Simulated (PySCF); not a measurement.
# Solver options tried on ScO2⁻, part 2 of 3

PySCF 2.14.0; each run moves one setting of the base script, with the edits that it forces. The steps go on from the part before.

### Step 5. Convergence threshold 1e-11 hartree

Variant 3 changes convergence threshold: default → 1e-11 hartree.

Contents of input.py:

```python
from pyscf import gto, scf, mcscf

mol = gto.M(
    atom='Sc 0.067 0.306 0; O -0.0941 -0.4301 1.6338; O -0.0941 -0.4301 -1.6338',
    basis='minao',
    charge=-1,
    spin=0,
    verbose=4,
)
mf = scf.RHF(mol)
mf.conv_tol = 1e-11
mf.level_shift = 0.3
mf.kernel()
mc = mcscf.CASCI(mf, 4, 6)
mc.kernel()
mc.analyze()
mf.dip_moment()
print('orbital energies (hartree):', mf.mo_energy[..., max(0, mol.nelec[1]-3):mol.nelec[0]+3].round(4))
```

The run is started by

```console
> python input.py
```

Output:

```text
[... 30 set-up lines left out, the same as in an earlier log ...]
SCF conv_tol = 1e-11
[... 4 set-up lines left out, the same as in an earlier log ...]
Set gradient conv threshold to 3.16228e-06
[... 1 set-up line left out, the same as in an earlier log ...]
init E= -908.908165598458
  HOMO = -0.548360374537766  LUMO = -0.274512289960648  gap/eV = 7.45179
cycle= 1 E= -908.798112039245  delta_E= 0.11  |g|= 0.759  |ddm|= 2.74
  HOMO = 0.237770236649343  LUMO = 0.494686431655274  gap/eV = 6.99105
cycle= 2 E= -909.160736721882  delta_E= -0.363  |g|= 0.383  |ddm|= 1.82
  HOMO = 0.0523173787297567  LUMO = 0.580215687141489  gap/eV = 14.36484
cycle= 3 E= -909.20329020437  delta_E= -0.0426  |g|= 0.165  |ddm|= 0.276
  HOMO = 0.0256260296081198  LUMO = 0.589611410747703  gap/eV = 15.34682
cycle= 4 E= -909.214168510198  delta_E= -0.0109  |g|= 0.0545  |ddm|= 0.196
  HOMO = 0.0268018570099559  LUMO = 0.589246995833938  gap/eV = 15.30491
cycle= 5 E= -909.216255291577  delta_E= -0.00209  |g|= 0.024  |ddm|= 0.114
  HOMO = 0.0248972576066303  LUMO = 0.58992715742337  gap/eV = 15.37525
cycle= 6 E= -909.217019453717  delta_E= -0.000764  |g|= 0.013  |ddm|= 0.076
  HOMO = 0.0240514764242179  LUMO = 0.589637255738598  gap/eV = 15.39037
cycle= 7 E= -909.217485587807  delta_E= -0.000466  |g|= 0.00831  |ddm|= 0.0696
  HOMO = 0.0238771591010831  LUMO = 0.589317229782861  gap/eV = 15.38641
cycle= 8 E= -909.217746410723  delta_E= -0.000261  |g|= 0.00556  |ddm|= 0.059
  HOMO = 0.0236479804739038  LUMO = 0.589139142069639  gap/eV = 15.38780
cycle= 9 E= -909.217861151105  delta_E= -0.000115  |g|= 0.00407  |ddm|= 0.0412
  HOMO = 0.0232867703768225  LUMO = 0.588557894924689  gap/eV = 15.38181
cycle= 10 E= -909.21792088473  delta_E= -5.97e-05  |g|= 0.00309  |ddm|= 0.0307
  HOMO = 0.0231476461142919  LUMO = 0.588457937126021  gap/eV = 15.38288
cycle= 11 E= -909.217956503846  delta_E= -3.56e-05  |g|= 0.00237  |ddm|= 0.0253
  HOMO = 0.0228983474050275  LUMO = 0.588190730459977  gap/eV = 15.38239
cycle= 12 E= -909.217979858842  delta_E= -2.34e-05  |g|= 0.00206  |ddm|= 0.0254
  HOMO = 0.0228736611290222  LUMO = 0.588138512819111  gap/eV = 15.38164
cycle= 13 E= -909.217989307449  delta_E= -9.45e-06  |g|= 0.00153  |ddm|= 0.0148
  HOMO = 0.0226349431699197  LUMO = 0.588095698981332  gap/eV = 15.38697
cycle= 14 E= -909.217994639666  delta_E= -5.33e-06  |g|= 0.0012  |ddm|= 0.0109
  HOMO = 0.0224402515542071  LUMO = 0.587983202548064  gap/eV = 15.38921
cycle= 15 E= -909.217997190414  delta_E= -2.55e-06  |g|= 0.000858  |ddm|= 0.00721
  HOMO = 0.0223500954263122  LUMO = 0.587940317597532  gap/eV = 15.39049
cycle= 16 E= -909.217998319545  delta_E= -1.13e-06  |g|= 0.000571  |ddm|= 0.00464
  HOMO = 0.0223276865999773  LUMO = 0.587938753018029  gap/eV = 15.39106
cycle= 17 E= -909.217998689068  delta_E= -3.7e-07  |g|= 0.000319  |ddm|= 0.00253
  HOMO = 0.0223179066990211  LUMO = 0.587942716831584  gap/eV = 15.39144
cycle= 18 E= -909.217998798533  delta_E= -1.09e-07  |g|= 0.000173  |ddm|= 0.00114
  HOMO = 0.0223149414006306  LUMO = 0.587943232856346  gap/eV = 15.39153
cycle= 19 E= -909.217998825982  delta_E= -2.74e-08  |g|= 9.04e-05  |ddm|= 0.000583
  HOMO = 0.0223156426126655  LUMO = 0.587943305916546  gap/eV = 15.39151
cycle= 20 E= -909.217998832858  delta_E= -6.88e-09  |g|= 4.95e-05  |ddm|= 0.000299
  HOMO = 0.0223178775464677  LUMO = 0.587944145692504  gap/eV = 15.39147
cycle= 21 E= -909.217998834915  delta_E= -2.06e-09  |g|= 2.43e-05  |ddm|= 0.000151
  HOMO = 0.0223183612321147  LUMO = 0.587944987948171  gap/eV = 15.39148
cycle= 22 E= -909.217998835516  delta_E= -6.01e-10  |g|= 8.68e-06  |ddm|= 8.08e-05
  HOMO = 0.0223189298471773  LUMO = 0.587945679345961  gap/eV = 15.39149
cycle= 23 E= -909.217998835634  delta_E= -1.17e-10  |g|= 3.21e-06  |ddm|= 4.03e-05
  HOMO = 0.0223189372377548  LUMO = 0.587945736842246  gap/eV = 15.39149
cycle= 24 E= -909.217998835657  delta_E= -2.29e-11  |g|= 1.76e-06  |ddm|= 1.76e-05
  HOMO = 0.0223189246911241  LUMO = 0.587945743849869  gap/eV = 15.39149
cycle= 25 E= -909.217998835663  delta_E= -6.25e-12  |g|= 1.14e-06  |ddm|= 9.08e-06
  HOMO = 0.0223188964544447  LUMO = 0.287945719579357  gap/eV = 7.22807
Extra cycle  E= -909.217998835666  delta_E= -2.84e-12  |g|= 7.9e-07  |ddm|= 4.08e-06
converged SCF energy = -909.217998835666

******** <class 'pyscf.mcscf.casci.CASCI'> ********
CAS (3e+3e, 4o), ncore = 16, nvir = 5
natorb = False
canonicalization = True
sorting_mo_energy = False
******** <class 'pyscf.fci.direct_spin1.FCISolver'> ********
max. cycles = 200
conv_tol = 1e-08
davidson only = False
linear dependence = 1e-12
level shift = 0.001
max iter space = 12
nroots = 1
pspace_size = 400
spin = None
Density matrix diagonal elements [1.99977219 1.99336706 1.85189576 0.15496499]
CASCI converged
CASCI E = -909.226357777653  E(CI) = -5.88328490119704  S^2 = 0.0000000
Natural occ [1.99977219 1.99336706 1.88308078 0.12377998]
Natural orbital (expansion on meta-Lowdin AOs) in CAS space
               #1        #2        #3        #4
0 Sc 1s         -0.00000   0.00000   0.00015  -0.00019
0 Sc 2s          0.00000  -0.00000  -0.00055   0.00072
0 Sc 3s         -0.00000   0.00000   0.00765   0.00038
0 Sc 4s         -0.00000  -0.00000  -0.49994   0.76975
0 Sc 2px        -0.00011  -0.00000  -0.00003  -0.00001
0 Sc 2py         0.00002  -0.00000  -0.00013  -0.00003
0 Sc 2pz         0.00000  -0.00002   0.00000  -0.00000
0 Sc 3px        -0.01842  -0.00000  -0.00464  -0.00570
0 Sc 3py         0.00403  -0.00000  -0.02118  -0.02604
0 Sc 3pz         0.00000  -0.04527   0.00000   0.00000
0 Sc 3dxy       -0.29045  -0.00000  -0.09336  -0.11339
0 Sc 3dyz       -0.00000   0.16389   0.00000   0.00000
0 Sc 3dz^2       0.00000   0.00000   0.19239  -0.24755
0 Sc 3dxz        0.00000   0.03587   0.00000   0.00000
0 Sc 3dx2-y2    -0.13353   0.00000   0.20308   0.24665
1 O 1s          -0.00000   0.00001   0.00011   0.00045
1 O 2s           0.00000   0.01458   0.09007  -0.10905
1 O 2px          0.65438   0.14859   0.04449   0.04210
1 O 2py         -0.14322   0.67893   0.20330   0.19236
1 O 2pz         -0.00000  -0.04077   0.52901   0.29195
2 O 1s          -0.00000  -0.00001   0.00011   0.00045
2 O 2s          -0.00000  -0.01458   0.09007  -0.10905
2 O 2px          0.65438  -0.14859   0.04449   0.04210
2 O 2py         -0.14322  -0.67893   0.20330   0.19236
2 O 2pz          0.00000  -0.04077  -0.52901  -0.29195
<mo_coeff-mcscf|mo_coeff-hf>  1      1        1.00000000
<mo_coeff-mcscf|mo_coeff-hf>  2      2        0.64069900
<mo_coeff-mcscf|mo_coeff-hf>  2      3        0.76779212
<mo_coeff-mcscf|mo_coeff-hf>  3      2        0.76779212
<mo_coeff-mcscf|mo_coeff-hf>  3      3       -0.64069900
<mo_coeff-mcscf|mo_coeff-hf>  4      4        0.99999987
<mo_coeff-mcscf|mo_coeff-hf>  5      5        1.00000000
<mo_coeff-mcscf|mo_coeff-hf>  6      6        0.99999987
<mo_coeff-mcscf|mo_coeff-hf>  7      7        1.00000000
<mo_coeff-mcscf|mo_coeff-hf>  8      8        0.99997570
<mo_coeff-mcscf|mo_coeff-hf>  9      9        0.99974844
<mo_coeff-mcscf|mo_coeff-hf>  10     10       0.99989818
<mo_coeff-mcscf|mo_coeff-hf>  11     11       1.00000000
<mo_coeff-mcscf|mo_coeff-hf>  12     12       0.99989675
<mo_coeff-mcscf|mo_coeff-hf>  13     13       0.99972742
<mo_coeff-mcscf|mo_coeff-hf>  14     14       0.99997556
<mo_coeff-mcscf|mo_coeff-hf>  15     15       1.00000000
<mo_coeff-mcscf|mo_coeff-hf>  16     16       0.99996356
<mo_coeff-mcscf|mo_coeff-hf>  17     17       1.00000000
<mo_coeff-mcscf|mo_coeff-hf>  18     18       1.00000000
<mo_coeff-mcscf|mo_coeff-hf>  19     19       1.00000000
<mo_coeff-mcscf|mo_coeff-hf>  20     20       1.00000000
<mo_coeff-mcscf|mo_coeff-hf>  21     21       1.00000000
<mo_coeff-mcscf|mo_coeff-hf>  22     22       0.99993914
<mo_coeff-mcscf|mo_coeff-hf>  23     23       1.00000000
<mo_coeff-mcscf|mo_coeff-hf>  24     24       1.00000000
<mo_coeff-mcscf|mo_coeff-hf>  25     25       0.99993914
** Largest CI components **
  [alpha occ-orbitals] [beta occ-orbitals]            CI coefficient
  [0 1 2]              [0 1 2]                         0.947106461198
  [0 1 2]              [0 1 3]                        -0.159708660759
  [0 1 3]              [0 1 2]                        -0.159708660759
  [0 1 3]              [0 1 3]                        -0.220329892912
 ** Mulliken pop on meta-lowdin orthogonal AOs  **
 ** Mulliken pop  **
pop of  0 Sc 1s           2.00000
pop of  0 Sc 2s           2.00000
pop of  0 Sc 3s           1.99960
pop of  0 Sc 4s           0.70390
pop of  0 Sc 2px          2.00000
pop of  0 Sc 2py          2.00000
pop of  0 Sc 2pz          2.00000
pop of  0 Sc 3px          1.99927
pop of  0 Sc 3py          1.99753
pop of  0 Sc 3pz          1.99690
pop of  0 Sc 3dxy         0.18950
pop of  0 Sc 3dyz         0.62369
pop of  0 Sc 3dz^2        0.49910
pop of  0 Sc 3dxz         0.51053
pop of  0 Sc 3dx2-y2      0.13313
pop of  1 O 1s            2.00000
pop of  1 O 2s            1.85942
pop of  1 O 2px           1.64816
pop of  1 O 2py           1.70129
pop of  1 O 2pz           1.46456
pop of  2 O 1s            2.00000
pop of  2 O 2s            1.85942
pop of  2 O 2px           1.64816
pop of  2 O 2py           1.70129
pop of  2 O 2pz           1.46456
 ** Mulliken atomic charges  **
charge of    0Sc =      0.34685
charge of    1O =     -0.67343
charge of    2O =     -0.67343
Mulliken spin population analysis on meta-Lowdin AOs:
 ** Mulliken pop on meta-lowdin orthogonal AOs  **
 ** Mulliken pop  **
pop of  0 Sc 1s          -0.00000
pop of  0 Sc 2s          -0.00000
pop of  0 Sc 3s          -0.00000
pop of  0 Sc 4s           0.00000
pop of  0 Sc 2px          0.00000
pop of  0 Sc 2py          0.00000
pop of  0 Sc 2pz         -0.00000
pop of  0 Sc 3px         -0.00000
pop of  0 Sc 3py         -0.00000
pop of  0 Sc 3pz          0.00000
pop of  0 Sc 3dxy        -0.00000
pop of  0 Sc 3dyz         0.00000
pop of  0 Sc 3dz^2        0.00000
pop of  0 Sc 3dxz         0.00000
pop of  0 Sc 3dx2-y2     -0.00000
pop of  1 O 1s           -0.00000
pop of  1 O 2s            0.00000
pop of  1 O 2px          -0.00000
pop of  1 O 2py          -0.00000
pop of  1 O 2pz          -0.00000
pop of  2 O 1s            0.00000
pop of  2 O 2s            0.00000
pop of  2 O 2px          -0.00000
pop of  2 O 2py          -0.00000
pop of  2 O 2pz          -0.00000
 ** Mulliken atomic charges  **
charge of    0Sc =     21.00000
charge of    1O =      8.00000
charge of    2O =      8.00000
spop of 0 Sc 1s        -0.00000
spop of 0 Sc 2s        -0.00000
spop of 0 Sc 3s        -0.00000
spop of 0 Sc 4s         0.00000
spop of 0 Sc 2px        0.00000
spop of 0 Sc 2py        0.00000
spop of 0 Sc 2pz       -0.00000
spop of 0 Sc 3px       -0.00000
spop of 0 Sc 3py       -0.00000
spop of 0 Sc 3pz        0.00000
spop of 0 Sc 3dxy      -0.00000
spop of 0 Sc 3dyz       0.00000
spop of 0 Sc 3dz^2      0.00000
spop of 0 Sc 3dxz       0.00000
spop of 0 Sc 3dx2-y2   -0.00000
spop of 1 O 1s         -0.00000
spop of 1 O 2s          0.00000
spop of 1 O 2px        -0.00000
spop of 1 O 2py        -0.00000
spop of 1 O 2pz        -0.00000
spop of 2 O 1s          0.00000
spop of 2 O 2s          0.00000
spop of 2 O 2px        -0.00000
spop of 2 O 2py        -0.00000
spop of 2 O 2pz        -0.00000
Mulliken atomic spins:
spin of  0Sc =      0.00000
spin of  1O =     -0.00000
spin of  2O =     -0.00000

WARN: System has nonzero charge -1; the dipole moment is origin-dependent.
Location of origin: [0. 0. 0.]

Dipole moment(X, Y, Z, Debye):  1.34056,  6.12594,  0.00000
orbital energies (hartree): [-0.0009  0.0074  0.0223  0.2879  0.4863  0.4967]
```

Wall time 2.5 s (1 thread, shared host).

This run: E(SCF) = -909.217999 Eh (no change), 25 cycles, E(CAS) − E(SCF) = -0.00836 Eh.

Natural occupations of the active orbitals: 2.00, 1.99, 1.88, 0.12. 2 lie more than 0.1 from a whole number, so several configurations matter.

[end of part 2 of 3]
